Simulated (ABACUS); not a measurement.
# NaLaMnMoO6 (P2_1) in ABACUS: further runs, part 3 of 3

ABACUS 3.10.1. The steps go on from the part before.

### 5 Single point, PBE, collinear spin, ferromagnetic start (cell strained by +0.03 along c)

The input, run_abacus.py:

```python
"""ABACUS run from a structure file: ASE reads it, the script writes STRU, KPT and INPUT."""
import re
import subprocess
from ase.io import read
from ase.units import Bohr

atoms = read("NaLaMnMoO6.xyz")
atoms = atoms[(-atoms.numbers).argsort(kind="stable")]  # ABACUS lists atoms element by element
pseudo = {'La': 'La.upf', 'Mo': 'Mo.upf', 'Mn': 'Mn.upf', 'Na': 'Na.upf', 'O': 'O.upf'}
orbital = {'La': 'La_confined-atom_8au_3s2p2d1f.orb', 'Mo': 'Mo_confined-atom_7au_3s2p2d1f.orb', 'Mn': 'Mn_confined-atom_7au_3s2p2d1f.orb', 'Na': 'Na_confined-atom_9au_3s2p1d.orb', 'O': 'O_confined-atom_6au_2s2p1d.orb'}
magmoms = [0.0, 0.0, 1.0, 1.0, 4.0, 4.0, 0.0, 0.0, 0.0, 0.0, 0.0, 0.0, 0.0, 0.0, 0.0, 0.0, 0.0, 0.0, 0.0, 0.0]
kmesh = [4, 4, 3]
params = {
    'suffix': 'NaLaMnMoO6',
    'calculation': 'scf',
    'basis_type': 'lcao',
    'pseudo_dir': './',
    'orbital_dir': './',
    'symmetry': 1,
    'dft_functional': 'pbe',
    'ecutwfc': 111,
    'pseudo_rcut': 7,
    'nspin': 2,
    'nbands': 107,
    'ks_solver': 'genelpa',
    'smearing_method': 'fd',
    'smearing_sigma': 0.00367493,
    'scf_thr': 1e-07,
    'scf_nmax': 100,
    'mixing_type': 'broyden',
    'mixing_beta': 0.4,
    'cal_force': 1,
    'cal_stress': 1,
    'out_mul': 1,
}

symbols = atoms.get_chemical_symbols()
elements = list(dict.fromkeys(symbols))
lines = ["ATOMIC_SPECIES"] + [f"{e} {atoms.get_masses()[symbols.index(e)]:.4f} {pseudo[e]}" for e in elements]
if orbital:
    lines += ["", "NUMERICAL_ORBITAL"] + [orbital[e] for e in elements]
lines += ["", "LATTICE_CONSTANT", f"{1 / Bohr:.10f}", "", "LATTICE_VECTORS"]
lines += [" ".join(f"{x:.10f}" for x in v) for v in atoms.cell]
lines += ["", "ATOMIC_POSITIONS", "Direct"]
for e in elements:
    lines += ["", e, "0.0", str(symbols.count(e))]
    for i, p in enumerate(atoms.get_scaled_positions(wrap=False)):
        if symbols[i] == e:
            mag = "" if magmoms is None else " mag " + " ".join(str(x) for x in (magmoms[i] if isinstance(magmoms[i], list) else [magmoms[i]]))
            lines.append(" ".join(f"{x:.10f}" for x in p) + " 1 1 1" + mag)
open("STRU", "w").write("\n".join(lines) + "\n")
open("KPT", "w").write("K_POINTS\n0\nGamma\n%d %d %d 0 0 0\n" % tuple(kmesh))
open("INPUT", "w").write("INPUT_PARAMETERS\n" + "".join(f"{k:<20s}{v}\n" for k, v in params.items()))

done = subprocess.run(['mpirun', '-np', '8', 'abacus'])
if done.returncode:
    raise SystemExit(done.returncode)
log = open("OUT.NaLaMnMoO6/running_scf.log").read()
print("final energy (eV):", re.findall(r"FINAL_ETOT_IS (\S+)", log))
```

The input, NaLaMnMoO6.xyz:

```xyz
20
Lattice="5.5573601181 0.0000000000 -0.0007608389 0.0000000000 5.5979400000 0.0000000000 -0.0647870000 0.0000000000 8.2653586000" Properties=species:S:1:pos:R:3 pbc="T T T"
Na     4.1361204155      2.8869696168      4.1258269374
Na     1.3564527026      0.0879996168      4.1387708237
La     1.3643289702      5.3682005424      8.2599557744
La     4.1282441479      2.5692305424      0.0046419867
Mn     1.3598013734      2.7296675028      2.1163219397
Mn     4.1327717447      5.5286375028      6.1482758214
Mo     4.1815349333      5.5792428804      2.2385107625
Mo     1.3110381848      2.7802728804      6.0260869986
O      3.7102632855      5.4764647020      4.0545552719
O      0.1710985476      4.5352830498      2.2916274417
O      5.1698051864      1.6183644540      2.3157391353
O      2.6444560215      1.1736641004      1.6462609300
O      3.0121403986      4.1180126022      1.6591871906
O      4.6099096945      0.1017705492      0.0317690442
O      1.7823098326      2.6774947020      4.2100424892
O      5.3214745705      1.7363130498      5.9729703194
O      0.3227679317      4.4173344540      5.9488586258
O      2.8481170966      3.9726341004      6.6183368311
O      2.4804327195      1.3190426022      6.6054105705
O      0.8826634236      2.9007405492      8.2328287169
```

Launch:

```bash
> OMP_NUM_THREADS=1 python run_abacus.py > log
```

Run time: 67 s. Hardware: 8 MPI ranks of Intel Xeon 6975P-C (Granite Rapids), shared host; peak memory 3.2 GiB.

It converged, with:

* Free energy: -19569.0891 eV
* Pressure: -3.1 GPa
* Largest force: 0.902 eV/Å
* Band gap on the k mesh: 0.43 eV, indirect (least direct gap 0.47 eV)
* Net moment: 10.00 μB per cell
* Absolute moment: 10.08 μB per cell
* Site moments: La -0.02; Mo +0.40; Mn +4.56; Na -0.00; O +0.00, +0.01, +0.04, -0.00 μB
* Mulliken charges: La +1.68; Mo +0.78; Mn +0.59; Na +0.80; O -0.55, -0.56, -0.58, -0.69, -0.66, -0.80 e

Forces on the atoms (eV/Å):
```
La   0.067  0.016 -0.008
La  -0.067  0.016  0.008
Mo  -0.420  0.059  0.773
Mo   0.420  0.059 -0.773
Mn   0.093  0.024  0.073
Mn  -0.093  0.024 -0.073
Na   0.017 -0.022  0.000
Na  -0.017 -0.022  0.000
O    0.299  0.026 -0.850
O    0.047 -0.058 -0.100
O    0.008 -0.012 -0.099
O    0.035 -0.013 -0.019
O    0.024  0.005  0.005
O   -0.040 -0.025  0.141
O   -0.299  0.026  0.850
O   -0.047 -0.058  0.100
O   -0.008 -0.012  0.099
O   -0.035 -0.013  0.019
O   -0.024  0.005 -0.005
O    0.040 -0.025 -0.141
```

Stress tensor (GPa, compression positive):
```
-1.70  0.00  0.35
 0.00 -1.73  0.00
 0.35  0.00 -5.92
```

Levels at points of the mesh, in eV from the valence-band top:
Spin up:
```tsv
k point	band 88	band 89	band 90	band 91	band 92	band 93
(0.00, 0.00, 0.00)	-0.82	-0.68	-0.33	0.80	0.99	1.02
(0.50, 0.00, 0.00)	-0.40	-0.24	-0.23	0.65	0.85	0.88
(0.00, 0.50, 0.00)	-0.52	-0.16	-0.16	0.83	0.83	0.93
(0.50, 0.50, 0.00)	-0.77	-0.23	-0.23	0.86	0.86	1.00
```
Spin down:
| k point | band 78 | band 79 | band 80 | band 81 | band 82 | band 83 |
| --- | --- | --- | --- | --- | --- | --- |
| (0.00, 0.00, 0.00) | -2.09 | -2.07 | -2.03 | 0.43 | 0.53 | 0.62 |
| (0.50, 0.00, 0.00) | -2.26 | -2.11 | -1.90 | 0.72 | 0.75 | 0.97 |
| (0.00, 0.50, 0.00) | -2.41 | -2.11 | -2.11 | 0.80 | 0.80 | 1.04 |
| (0.50, 0.50, 0.00) | -2.44 | -2.04 | -2.04 | 0.56 | 0.56 | 1.18 |

Caveat: the atomic orbitals were generated for these runs and aren't a published set; Mulliken charges move with the basis; spin-orbit coupling is left out, which moves the levels of the heavy elements; an odd mesh through Γ misses points on the zone boundary, where band edges often lie; the basis of atomic orbitals isn't converged, which shifts pressures, moduli and gaps; only a ferromagnetic start was run, and an antiferromagnetic order may lie lower in energy.

### 6 Overview

```csv
cell,gap on the mesh (eV),pressure (GPa),moment (μB),largest force (eV/Å)
cell strained by -0.06 along c,none,13.7,9.78,3.85
cell strained by -0.03 along c,0.06,6.9,9.92,1.82
as given,0.25,1.3,9.98,0.30
cell strained by +0.03 along c,0.43,-3.1,10.00,0.90
```

Alike in all rows: task single point; level PBE; potentials or basis PseudoDojo NC SR 0.4.1 PBE standard, DZP LCAO (the cutoffs set its grid); spin collinear, ferromagnetic start; k mesh 4 × 4 × 3; cutoff (eV) 1510; smearing fermi-dirac 0.05 eV.


Absolute energies hang on the potentials; compare differences alone.
